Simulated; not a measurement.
# HfB4: one candidate of a structure search

Where does this trial cell of HfB4 go when cell and atoms are let free?

Method: DFT PBE, scalar-relativistic, plane waves, PAW.

3 further runs of the same task are left out: 2 that didn't finish, 1 set aside as unsound or not needed.

## Step 1: Starting point

The structure is trigonal, space group R-3m (No. 166). Conventional cell: a = 4.140 Å, b = 4.140 Å, c = 9.292 Å, α = 90.00°, β = 90.00°, γ = 120.00°. Hf (site symmetry -3m) has 8 B at 1.92 to 2.41 Å as nearest neighbours. B (site symmetry 3m) is surrounded by 1 B at 1.47 Å and 1 Hf at 1.92 Å. B (site symmetry 3m) has 1 B at 1.47 Å as nearest neighbours.

As a file:

```
Hf B
1.0
     2.06984    1.19502    3.09740
    -2.06984    1.19502    3.09740
     0.00000   -2.39005    3.09740
Hf B
1 4
Direct
  0.00000 0.00000 0.00000
  0.79329 0.79329 0.79329
  0.20671 0.20671 0.20671
  0.63487 0.63487 0.63487
  0.36513 0.36513 0.36513
```

A structure generator made this guess: random cell by space group and Wyckoff sites (R-3m, No. 166). Its size is a rough estimate.

## Step 2: The guess as it stands, on a coarse mesh

The input, input.yaml:

```yaml
crystal:
  lattice:
    - [2.06984075, 1.19502311, 3.09740192]
    - [-2.06984075, 1.19502311, 3.09740192]
    - [0.0, -2.39004622, 3.09740192]
  atoms:
    - { symbol: Hf, position: [0.0, 0.0, 0.0] }
    - { symbol: B, position: [0.79329207, 0.79329207, 0.79329207] }
    - { symbol: B, position: [0.20670793, 0.20670793, 0.20670793] }
    - { symbol: B, position: [0.63486966, 0.63486966, 0.63486966] }
    - { symbol: B, position: [0.36513034, 0.36513034, 0.36513034] }
basis:
  ecutwfc: 420
kpoints:
  mp_grid: { grid: [6, 6, 6] }
hamiltonian:
  xc: pbe
scf:
  occupations: { method: gaussian, width: 0.1 }
  lower_state_search: "off"
output:
  forces: true
  stress: true
  eigenvalues: true
```

Started as:

```bash
$ dft run input.yaml --threads 1 --pin off --max-ram 2560MiB --backend cpu --events-out ev --progress --plain --runs-dir out
```

Log:

```text
[... 33 lines left out ...]
SCF 1 converged in 8 iterations: F = -16336.184833 eV  dr2 = 3.62e-9
SCF converged after 8 iterations
Free energy (F): -16336.184833 eV
Harris-Foulkes:  -16336.184833 eV  (|F-HF|=3.98e-9)
Internal energy: -16336.163144 eV  (E = F + TS)
E sigma→0 (E₀):  -16336.173989 eV
Entropy (-TS):   -0.021689 eV (-4.338 meV/atom)
Fermi energy:    15.420857 eV
--- Per-component energies (eV) ---
  E_band       = 59.165201
  E_kinetic    = 632.787374
  E_local      = -6178.353041  (includes V_loc(G=0)·N_el)
  E_nonlocal   = -1188.860307
  E_hartree    = 2908.763049
  E_xc         = -432.722496
  E_vxc        = -424.257753  (∫ρ·V_xc dr)
  E_paw        = -7247.423328  (= ΣΔE_a)
  E_vpaw       = 1400.325483  (= ΣTr[D̂ρ^β])
  E_aug_tail   = -0.000012  (compensation charges beyond the density's cutoff)
  E_ewald      = -4830.354384
  E_smearing   = -0.021689  (= −TS)
  E_closure    = 0.000000  (closes the sum)
  Σ components = -16336.184833   (vs F -16336.184833, Δ=0.00e0)
--- Forces (eV/Å), atoms counted from 1 ---
  atom   1  Hf     0.00000000     0.00000000    -0.00000000
  atom   2  B     -0.00000000    -0.00000000    -2.39336661
  atom   3  B      0.00000000     0.00000000     2.39336661
  atom   4  B     -0.00000000     0.00000000    -4.81508871
  atom   5  B      0.00000000    -0.00000000     4.81508871
  max |Σ_I F_I| component: 1.78e-15 eV/Å
--- Stress (GPa, compression-positive) ---
        6.962385      -0.000000       0.000000
       -0.000000       6.962385      -0.000000
        0.000000      -0.000000     112.165815
  P = ⅓ Tr σ = 42.0302 GPa (420.302 kbar)
--- Band table (eV; the first three rows and the last of 32) ---
  k-point 0: bands = ["-45.2238", "-14.5793", "-14.0207", "-14.0207", "2.2997", "4.6365", "4.7242", "4.7242", "4.7682", "4.7682", "4.7863", "4.8504", "9.4968", "9.6142", "10.1754", "10.1754", "14.3280", "14.3280", "14.3505", "16.6770", "17.2080", "17.2080", "18.5697", "18.5697"]
  k-point 1: bands = ["-45.2232", "-14.5902", "-14.0490", "-14.0242", "2.6835", "4.6399", "4.7193", "4.7233", "4.7661", "4.7704", "4.7929", "4.8460", "8.0735", "9.8094", "10.4660", "11.6146", "13.5738", "13.6266", "14.0700", "16.8386", "17.4898", "17.5542", "18.8336", "19.0297"]
  k-point 2: bands = ["-45.2220", "-14.6133", "-14.1035", "-14.0313", "3.7189", "4.6470", "4.7101", "4.7207", "4.7631", "4.7752", "4.8085", "4.8385", "6.6117", "10.1000", "11.0923", "11.8629", "12.8744", "13.2905", "14.2036", "15.9824", "16.4042", "17.6541", "19.7403", "20.9496"]
  k-point 31: bands = ["-45.2199", "-14.7309", "-14.0541", "-14.0541", "4.2624", "4.6600", "4.7072", "4.7072", "4.7740", "4.7740", "4.7755", "4.8515", "6.9785", "10.0578", "10.0578", "10.9617", "12.4530", "14.2570", "14.2570", "17.0925", "17.9917", "17.9917", "18.0600", "20.8671"]
```

It took 2.7 s on 1 thread of Arm Neoverse V1, shared host; peak memory 0.32 GiB.

The probe gives pressure 42.0 GPa, largest force 4.82 eV/Å, gap on this mesh none (metal). A cheap, loose relaxation comes first.

## Step 3: Rough relaxation on the coarse mesh

Edit input.yaml of step 2 so:

```diff
@@ -24 +24,6 @@
   eigenvalues: true
+relax:
+  adjacent_minimum: "off"
+  f_tol: 0.04
+  max_steps: 70
+  cell: { stress_tol: 0.4 }
```

Started as:

```bash
$ dft run input.yaml --threads 1 --pin off --max-ram 2560MiB --backend cpu --events-out ev --progress --plain --runs-dir out
```

Log:

```text
Warning: RAYON_NUM_THREADS=1 ignored (pool sized by the plan → 1); use --threads N
Engine: dft, aarch64-unknown-linux-gnu
Pseudopotentials: kind: paw
Pseudopotential: Hf, paw, valence charge 26, recommended cutoff 420 eV (normal), Hf.paw
Pseudopotential: B, paw, valence charge 3, recommended cutoff 420 eV (normal), B.paw
Functional definition: PBE
  parameter kappa = 0.804
  parameter beta = 0.06672455060314922
  exchange = pbe_x(kappa = kappa, mu = beta*pi^2/3)
  correlation = pbe_c(beta = beta)
Crystal: 5 atoms, lattice volume = 45.969 Å³
Basis set: ecut = 420 eV, 887 PW (Γ), exchange–correlation on 54×54×54 points (8 copies of the dense FFT grid, shifted against one another)
Bands: 24, of which v1, the nominal top of the filled ones, is band 19 counted from 1 (18 counted from 0)
Symmetry: 12 space group operations
Space group: R-3m (ITA 166), of the structure as read, at distance tolerance 3.6e-5 Å
k-points: 32 of 216
Non-local potential: Hf, projectors of the file, l = 0: 3, l = 1: 2, l = 2: 2, l = 3: 3
Non-local potential: B, projectors of the file, l = 0: 2, l = 1: 2, l = 2: 1
PAW form: soft (Blöchl's): semilocal exchange-correlation on the pseudo side does not see the compensation charge
PAW one-centre angular grid: Hf, 590 points (default); XC on 64 Gauss nodes
PAW one-centre angular grid: B, 110 points (default); XC on 64 Gauss nodes
Initial density: superposition of atomic densities (neutral atoms: chi_scale 0, normalization atom), corrected by the library's trained network
Initial wavefunctions: pseudopotential atomic-orbital guess
Functional: x = pbe(κ = 0.804, μ = 0.2195149727645171), c = pbe(β = 0.06672455060314922)
SCF iter   1: F=—  HF=-16336.240075 eV  |F-HF|=—  |Δ(HF+E_count)|=         —  Δρ=1.57e-2  dr2=1.88e-1  ethr=1.77e-3  ⟨swp⟩=5.4  Hψ=3048  notcnv=0
preconditioner: auto → Kerker (q_TF=auto, 2.643 Å⁻¹)  [metal: Δε(μ)=0.051 eV  Ē_g=14.038 eV  σ=0.100 eV  W_gap=0.28  n_scr=14 (ndim 8)  ℏωp=32.9 eV  f_vac=0.000  D(μ)=3.20/eV (n_scr^D=26)]
SCF iter   2: F=—  HF=-16336.200232 eV  |F-HF|=—  |Δ(HF+E_count)|=   3.98e-2  Δρ=8.52e-3  dr2=5.06e-2  ethr=4.93e-4  ⟨swp⟩=1.7  Hψ=1057  notcnv=0  defer=6
SCF iter   3: F=—  HF=-16336.190274 eV  |F-HF|=—  |Δ(HF+E_count)|=   9.96e-3  Δρ=2.80e-3  dr2=3.79e-3  ethr=1.33e-4  ⟨swp⟩=2.0  Hψ=1273  notcnv=0  defer=7
SCF iter   4: F=—  HF=-16336.184882 eV  |F-HF|=—  |Δ(HF+E_count)|=   5.39e-3  Δρ=1.17e-3  dr2=5.12e-4  ethr=9.98e-6  ⟨swp⟩=2.0  Hψ=1367  notcnv=0  defer=7
SCF iter   5: F=—  HF=-16336.184840 eV  |F-HF|=—  |Δ(HF+E_count)|=   4.24e-5  Δρ=2.53e-4  dr2=3.43e-5  ethr=1.35e-6  ⟨swp⟩=2.1  Hψ=978  notcnv=0  defer=7
SCF iter   6: F=—  HF=-16336.184833 eV  |F-HF|=—  |Δ(HF+E_count)|=   6.71e-6  Δρ=6.27e-5  dr2=1.41e-6  ethr=9.03e-8  ⟨swp⟩=2.1  Hψ=1012  notcnv=0  defer=12
SCF iter   7: F=—  HF=-16336.184833 eV  |F-HF|=—  |Δ(HF+E_count)|=   7.28e-8  Δρ=1.43e-5  dr2=8.43e-8  ethr=2.63e-10  ⟨swp⟩=6.5  Hψ=3938  notcnv=0
SCF iter   8: F=-16336.184833 eV  HF=-16336.184833 eV  |F-HF|=4.00e-9  |Δ(HF+E_count)|=   5.05e-8  Δρ=2.95e-6  dr2=3.62e-9  ethr=2.22e-10  ⟨swp⟩=4.3  Hψ=2638  notcnv=0
SCF 1 converged in 8 iterations: F = -16336.184833 eV  dr2 = 3.62e-9
relax step   1: F+E_penalty+E_count = -16336.18483306 eV  Δ(F+E_penalty+E_count) = +0.000e0 eV  max|allowed force component| = 4.815e0 eV/Å  Δτ_max = 0.0000 Å  P = +42.030 GPa  Ω = 45.969 Å³  (8 SCF iters, dr2 threshold 1.00e-7 eV, accepted)
Crystal: 5 atoms, lattice volume = 48.406 Å³
Basis set: ecut = 420 eV, 929 PW (Γ), exchange–correlation on 54×54×54 points (8 copies of the dense FFT grid, shifted against one another)
Initial density: handed on by an earlier stage of this run
Initial wavefunctions: those handed on with the density
iter 1 solved again at ethr=2.17e-3 eV; its pass at ethr=3.10e-3 eV (dr2=8.25e-1 eV) is discarded
SCF iter   1: F=—  HF=-16339.210366 eV  |F-HF|=—  |Δ(HF+E_count)|=         —  Δρ=4.17e-2  dr2=8.31e-1  ethr=2.17e-3  ⟨swp⟩=1.0  Hψ=4555  notcnv=0
preconditioner: auto → Kerker (q_TF=auto, 2.620 Å⁻¹)  [metal: Δε(μ)=0.058 eV  Ē_g=14.018 eV  σ=0.100 eV  W_gap=0.30  n_scr=14 (ndim 8)  ℏωp=32.0 eV  f_vac=0.000  D(μ)=2.69/eV (n_scr^D=26)]
SCF iter   2: F=—  HF=-16339.038177 eV  |F-HF|=—  |Δ(HF+E_count)|=   1.72e-1  Δρ=2.22e-2  dr2=2.05e-1  ethr=2.17e-3  ⟨swp⟩=2.1  Hψ=1007  notcnv=0
SCF iter   3: F=—  HF=-16338.989468 eV  |F-HF|=—  |Δ(HF+E_count)|=   4.87e-2  Δρ=3.99e-3  dr2=5.14e-3  ethr=5.39e-4  ⟨swp⟩=2.9  Hψ=1327  notcnv=0  defer=1
SCF iter   4: F=—  HF=-16338.985697 eV  |F-HF|=—  |Δ(HF+E_count)|=   3.77e-3  Δρ=2.23e-3  dr2=2.64e-3  ethr=1.35e-5  ⟨swp⟩=2.0  Hψ=1494  notcnv=0  defer=1
SCF iter   5: F=—  HF=-16338.984266 eV  |F-HF|=—  |Δ(HF+E_count)|=   1.43e-3  Δρ=9.91e-4  dr2=5.24e-4  ethr=6.94e-6  ⟨swp⟩=2.0  Hψ=1216  notcnv=0  defer=1
SCF iter   6: F=—  HF=-16338.983901 eV  |F-HF|=—  |Δ(HF+E_count)|=   3.65e-4  Δρ=2.07e-4  dr2=2.12e-5  ethr=1.38e-6  ⟨swp⟩=2.0  Hψ=1368  notcnv=0  defer=1
SCF iter   7: F=—  HF=-16338.983876 eV  |F-HF|=—  |Δ(HF+E_count)|=   2.50e-5  Δρ=7.51e-5  dr2=1.93e-6  ethr=5.59e-8  ⟨swp⟩=2.0  Hψ=1191  notcnv=0  defer=1
SCF iter   8: F=-16338.983875 eV  HF=-16338.983875 eV  |F-HF|=4.18e-8  |Δ(HF+E_count)|=   3.18e-7  Δρ=1.37e-5  dr2=6.35e-8  ethr=1.32e-9  ⟨swp⟩=7.0  Hψ=3809  notcnv=0
SCF 2 converged in 8 iterations: F = -16338.983875 eV  dr2 = 6.35e-8
relax step   2: F+E_penalty+E_count = -16338.98387528 eV  Δ(F+E_penalty+E_count) = -2.799e0 eV  max|allowed force component| = 3.861e0 eV/Å  Δτ_max = 0.1958 Å  P = +17.116 GPa  Ω = 48.406 Å³  energy of the carried Pulay correction = -3.054e-3 eV  (8 SCF iters, dr2 threshold 5.00e-7 eV, accepted)
Crystal: 5 atoms, lattice volume = 49.738 Å³
Basis set: ecut = 420 eV, 977 PW (Γ), exchange–correlation on 54×54×54 points (8 copies of the dense FFT grid, shifted against one another)
SCF iter   1: F=—  HF=-16341.173453 eV  |F-HF|=—  |Δ(HF+E_count)|=         —  Δρ=4.30e-2  dr2=1.27e0  ethr=3.10e-3  ⟨swp⟩=7.3  Hψ=3904  notcnv=0
preconditioner: auto → Kerker (q_TF=auto, 2.609 Å⁻¹)  [metal: Δε(μ)=0.013 eV  Ē_g=14.146 eV  σ=0.100 eV  W_gap=0.07  n_scr=14 (ndim 8)  ℏωp=31.6 eV  f_vac=0.000  D(μ)=1.97/eV (n_scr^D=14)]
SCF iter   2: F=—  HF=-16340.910845 eV  |F-HF|=—  |Δ(HF+E_count)|=   2.63e-1  Δρ=2.23e-2  dr2=3.04e-1  ethr=3.10e-3  ⟨swp⟩=2.0  Hψ=1154  notcnv=0  defer=12
SCF iter   3: F=—  HF=-16340.829910 eV  |F-HF|=—  |Δ(HF+E_count)|=   8.09e-2  Δρ=3.62e-3  dr2=7.74e-3  ethr=8.00e-4  ⟨swp⟩=2.2  Hψ=1142  notcnv=0  defer=13
SCF iter   4: F=—  HF=-16340.828020 eV  |F-HF|=—  |Δ(HF+E_count)|=   1.89e-3  Δρ=2.41e-3  dr2=2.46e-3  ethr=2.04e-5  ⟨swp⟩=2.0  Hψ=1488  notcnv=0  defer=13
SCF iter   5: F=—  HF=-16340.825061 eV  |F-HF|=—  |Δ(HF+E_count)|=   2.96e-3  Δρ=1.15e-3  dr2=5.72e-4  ethr=6.47e-6  ⟨swp⟩=2.8  Hψ=1520  notcnv=0  defer=13
SCF iter   6: F=—  HF=-16340.824416 eV  |F-HF|=—  |Δ(HF+E_count)|=   6.46e-4  Δρ=2.57e-4  dr2=3.39e-5  ethr=1.51e-6  ⟨swp⟩=2.0  Hψ=1331  notcnv=0  defer=13
SCF iter   7: F=—  HF=-16340.824365 eV  |F-HF|=—  |Δ(HF+E_count)|=   5.13e-5  Δρ=4.60e-5  dr2=9.58e-7  ethr=8.93e-8  ⟨swp⟩=2.0  Hψ=1375  notcnv=0  defer=13
SCF iter   8: F=-16340.824363 eV  HF=-16340.824363 eV  |F-HF|=1.54e-8  |Δ(HF+E_count)|=   1.58e-6  Δρ=7.84e-6  dr2=2.51e-8  ethr=1.32e-9  ⟨swp⟩=8.3  Hψ=3950  notcnv=0
SCF 3 converged in 8 iterations: F = -16340.824363 eV  dr2 = 2.51e-8
relax step   3: F+E_penalty+E_count = -16340.82436299 eV  Δ(F+E_penalty+E_count) = -1.840e0 eV  max|allowed force component| = 2.401e0 eV/Å  Δτ_max = 0.1954 Å  P = +6.733 GPa  Ω = 49.738 Å³  energy of the carried Pulay correction = -4.657e-3 eV  (8 SCF iters, dr2 threshold 5.00e-7 eV, accepted)
[... 12 lines left out ...]
relax step   4: F+E_penalty+E_count = -16340.28726651 eV  Δ(F+E_penalty+E_count) = +5.371e-1 eV  max|allowed force component| = 1.071e1 eV/Å  Δτ_max = 0.1936 Å  P = +17.222 GPa  Ω = 50.847 Å³  energy of the carried Pulay correction = -5.958e-3 eV  (8 SCF iters, dr2 threshold 5.00e-7 eV, rejected (line search))
[... 13 lines left out ...]
relax step   5: F+E_penalty+E_count = -16341.29795916 eV  Δ(F+E_penalty+E_count) = -4.736e-1 eV  max|allowed force component| = 9.888e-1 eV/Å  Δτ_max = 0.0794 Å  P = +2.232 GPa  Ω = 52.131 Å³  energy of the carried Pulay correction = -7.429e-3 eV  (8 SCF iters, accepted)
[... 12 lines left out ...]
relax step   6: F+E_penalty+E_count = -16341.34949608 eV  Δ(F+E_penalty+E_count) = -5.154e-2 eV  max|allowed force component| = 8.995e-2 eV/Å  Δτ_max = 0.0552 Å  P = -1.559 GPa  Ω = 53.815 Å³  energy of the carried Pulay correction = -9.300e-3 eV  (7 SCF iters, dr2 threshold 5.00e-7 eV, accepted)
[... 10 lines left out ...]
relax step   7: F+E_penalty+E_count = -16341.35661904 eV  Δ(F+E_penalty+E_count) = -7.123e-3 eV  max|allowed force component| = 1.989e-2 eV/Å  Δτ_max = 0.0118 Å  P = +0.364 GPa  Ω = 53.354 Å³  energy of the carried Pulay correction = -8.795e-3 eV  (6 SCF iters, dr2 threshold 5.00e-7 eV, accepted)
[... 8 lines left out ...]
relax step   8: F+E_penalty+E_count = -16341.35664433 eV  Δ(F+E_penalty+E_count) = -2.529e-5 eV  max|allowed force component| = 1.301e-3 eV/Å  Δτ_max = 0.0001 Å  P = +0.023 GPa  Ω = 53.453 Å³  energy of the carried Pulay correction = -8.903e-3 eV  (4 SCF iters, dr2 threshold 5.00e-7 eV, accepted)
Basis set: ecut = 420 eV, 1061 PW (Γ), exchange–correlation on 60×60×60 points (8 copies of the dense FFT grid, shifted against one another)
Initial wavefunctions: pseudopotential atomic-orbital guess (no wavefunctions were taken with the density)
iter 1 solved again at ethr=7.70e-8 eV; its pass at ethr=3.10e-3 eV (dr2=2.93e-5 eV) is discarded
SCF iter   1: F=—  HF=-16341.372939 eV  |F-HF|=—  |Δ(HF+E_count)|=         —  Δρ=4.30e-4  dr2=1.35e-5  ethr=7.70e-8  ⟨swp⟩=3.0  Hψ=4737  notcnv=0
preconditioner: auto → Kerker (q_TF=auto, 2.577 Å⁻¹)  [metal: Δε(μ)=0.052 eV  Ē_g=10.636 eV  σ=0.100 eV  W_gap=0.27  n_scr=14 (ndim 8)  ℏωp=27.8 eV  f_vac=0.000  D(μ)=2.38/eV (n_scr^D=14)]
SCF iter   2: F=—  HF=-16341.372990 eV  |F-HF|=—  |Δ(HF+E_count)|=   5.05e-5  Δρ=2.35e-4  dr2=3.41e-6  ethr=3.55e-8  ⟨swp⟩=2.0  Hψ=1251  notcnv=0
SCF iter   3: F=—  HF=-16341.373010 eV  |F-HF|=—  |Δ(HF+E_count)|=   2.06e-5  Δρ=8.43e-5  dr2=5.25e-7  ethr=8.97e-9  ⟨swp⟩=2.0  Hψ=1253  notcnv=0
SCF iter   4: F=—  HF=-16341.373013 eV  |F-HF|=—  |Δ(HF+E_count)|=   2.69e-6  Δρ=1.30e-5  dr2=4.85e-8  ethr=1.38e-9  ⟨swp⟩=2.0  Hψ=1382  notcnv=0
SCF iter   5: F=-16341.373013 eV  HF=-16341.373013 eV  |F-HF|=9.82e-11  |Δ(HF+E_count)|=   1.99e-8  Δρ=1.35e-6  dr2=9.44e-10  ethr=8.42e-12  ⟨swp⟩=4.0  Hψ=3452  notcnv=0
SCF 9 converged in 5 iterations: F = -16341.373013 eV  dr2 = 9.44e-10
relax step   9: F+E_penalty+E_count = -16341.37301310 eV  Δ(F+E_penalty+E_count) = -1.637e-2 eV  max|allowed force component| = 3.798e-3 eV/Å  Δτ_max = 0.0000 Å  P = +0.337 GPa  Ω = 53.453 Å³  stress off target by 3.75e-1 GPa  SCF on the basis re-selected at this cell (its energy is not comparable with the rows above)  (5 SCF iters)
basis re-selected at this cell: Δ(F+E_penalty+E_count) = -1.637e-2 eV, ΔP = +0.315 GPa vs the last step (what re-selecting the basis moved, of the pressure what is left beyond the Pulay correction that the steps carried, after the strain that the cell walked since its last selection, with what the two solves' SCF thresholds leave and, on support functions, any second-order correction that the steps lacked; it is no measure of the basis error at this ecutwfc). The dense FFT grid was sized anew with the basis: this SCF ran on 30×30×30 points, the steps before it on 27×27×27, so part of this shift can come from that change (see relax.cell in the input reference). This SCF's stress stands 3.75e-1 GPa from its target on what of the cell is left free (relax.cell.stress_tol is 4.00e-1 GPa) and its largest allowed force component is 3.80e-3 eV/Å (relax.f_tol is 4.00e-2 eV/Å): within both
SCF converged after 5 iterations
Free energy (F): -16341.373013 eV
Harris-Foulkes:  -16341.373013 eV  (|F-HF|=9.82e-11)
Internal energy: -16341.361108 eV  (E = F + TS)
E sigma→0 (E₀):  -16341.367061 eV
Entropy (-TS):   -0.011905 eV (-2.381 meV/atom)
Fermi energy:    13.117214 eV
--- Per-component energies (eV) ---
  E_band       = -46.931612
  E_kinetic    = 605.304803
  E_local      = -6364.439875  (includes V_loc(G=0)·N_el)
  E_nonlocal   = -1192.472430
  E_hartree    = 2952.332460
  E_xc         = -424.632281
  E_vxc        = -413.582147  (∫ρ·V_xc dr)
  E_paw        = -7241.374548  (= ΣΔE_a)
  E_vpaw       = 1413.591990  (= ΣTr[D̂ρ^β])
  E_aug_tail   = -0.000012  (compensation charges beyond the density's cutoff)
  E_ewald      = -4676.079225
  E_smearing   = -0.011905  (= −TS)
  E_closure    = 0.000000  (closes the sum)
  Σ components = -16341.373013   (vs F -16341.373013, Δ=0.00e0)
--- Forces (eV/Å), atoms counted from 1 ---
  atom   1  Hf     0.00000000     0.00000000    -0.00000000
  atom   2  B      0.00000000    -0.00000000     0.00379762
  atom   3  B      0.00000000     0.00000000    -0.00379762
  atom   4  B      0.00000000    -0.00000000     0.00087638
  atom   5  B      0.00000000     0.00000000    -0.00087638
  max |Σ_I F_I| component: 2.22e-16 eV/Å
--- Stress (GPa, compression-positive) ---
        0.374801      -0.000000      -0.000000
       -0.000000       0.374801      -0.000000
       -0.000000       0.000000       0.262564
  P = ⅓ Tr σ = 0.3374 GPa (3.374 kbar)
--- Band table (eV; the first three rows and the last of 32) ---
  k-point 0: bands = ["-48.6327", "-17.3354", "-17.3354", "-17.2384", "0.7051", "1.3514", "1.3697", "1.3697", "1.3798", "1.3968", "1.4075", "1.4075", "7.6873", "8.1158", "9.1388", "9.1388", "9.8153", "12.4386", "12.4386", "12.9267", "13.4149", "13.4149", "16.0338", "16.0338"]
  k-point 1: bands = ["-48.6325", "-17.3470", "-17.3365", "-17.2433", "1.0191", "1.3550", "1.3693", "1.3713", "1.3782", "1.3984", "1.4071", "1.4074", "6.5467", "8.0899", "9.1799", "9.3941", "10.2488", "11.5508", "12.4655", "13.0717", "13.9635", "14.6200", "15.5931", "16.4306"]
  k-point 2: bands = ["-48.6321", "-17.3713", "-17.3385", "-17.2517", "1.3603", "1.3675", "1.3733", "1.3760", "1.3952", "1.4028", "1.4066", "1.9096", "4.9558", "8.0119", "8.4721", "9.9577", "10.8716", "11.1675", "12.1745", "13.3948", "14.1012", "15.3430", "17.3653", "17.6198"]
  k-point 31: bands = ["-48.6311", "-17.3500", "-17.3500", "-17.3091", "1.3465", "1.3726", "1.3726", "1.3805", "1.4034", "1.4034", "1.4108", "2.6871", "4.5298", "7.3541", "8.0300", "8.0300", "11.7705", "12.2363", "13.0409", "13.0409", "15.2647", "15.2647", "18.4596", "18.4596"]
--- Relaxed structure (8 steps of the walk, 7 accepted, 1 SCFs on fresh bases) ---
  F+E_penalty+E_count = -16341.37301310 eV   max|allowed force component| = 3.798e-3 eV/Å   (the final SCF, on the basis selected at the relaxed cell)
  cell:  # Å, volume = 53.4526 Å³
    - [2.2037667289418086, 1.2723453141856944, 3.1772169321858312]
    - [-2.2037667289418086, 1.2723453141856944, 3.1772169321858312]
    - [3.5924509427108055e-17, -2.544690628371389, 3.1772169321858312]
  atoms:
    - { symbol: Hf, position: [-3.584368620218188e-18, -3.584368620218188e-18, -3.584368620218188e-18] }
    - { symbol: B, position: [0.7485800602591157, 0.7485800602591157, 0.7485800602591157] }
    - { symbol: B, position: [0.25141993974088434, 0.25141993974088434, 0.25141993974088434] }
    - { symbol: B, position: [0.5826665154667856, 0.5826665154667856, 0.5826665154667856] }
    - { symbol: B, position: [0.4173334845332144, 0.4173334845332144, 0.4173334845332144] }
```

Wall time 26 s (1 thread of Arm Neoverse V1, shared host); peak memory 0.35 GiB.

Relaxation path:

```csv
step,E - E(step 1) (eV/cell),largest force component (eV/Å),pressure (GPa),volume (Å³)
1,0.0000,4.8151,42.03,45.97
2,-2.7990,3.8609,17.12,48.41
3,-4.6395,2.4007,6.73,49.74
4,-4.1024,10.7076,17.22,50.85
5,-5.1131,0.9888,2.23,52.13
6,-5.1647,0.0899,-1.56,53.81
7,-5.1718,0.0199,0.36,53.35
8,-5.1718,0.0013,0.02,53.45
9,-5.1882,0.0038,0.34,53.45
```

Step 1 is the start. Step 9 repeats the geometry before it on a plane-wave basis chosen anew for that cell, so its energy need not be comparable with the rows above. Step 4 was tried and not accepted.

Lengths and angles in the start's conventional setting:

|  | before | after | change |
| --- | --- | --- | --- |
| a (Å) | 4.140 | 4.408 | +6.5 % |
| b (Å) | 4.140 | 4.408 | +6.5 % |
| c (Å) | 9.292 | 9.532 | +2.6 % |
| volume (Å³/atom) | 9.19 | 10.69 | +16.3 % |
| shortest distance (Å) | 1.472 | 1.576 | +7.1 % |
| space group (0.01 Å) | R-3m | R-3m | same |

Forces and stress were held to the start's 12 operations: a distortion of lower symmetry was not tested.

[end of part 1 of 2]
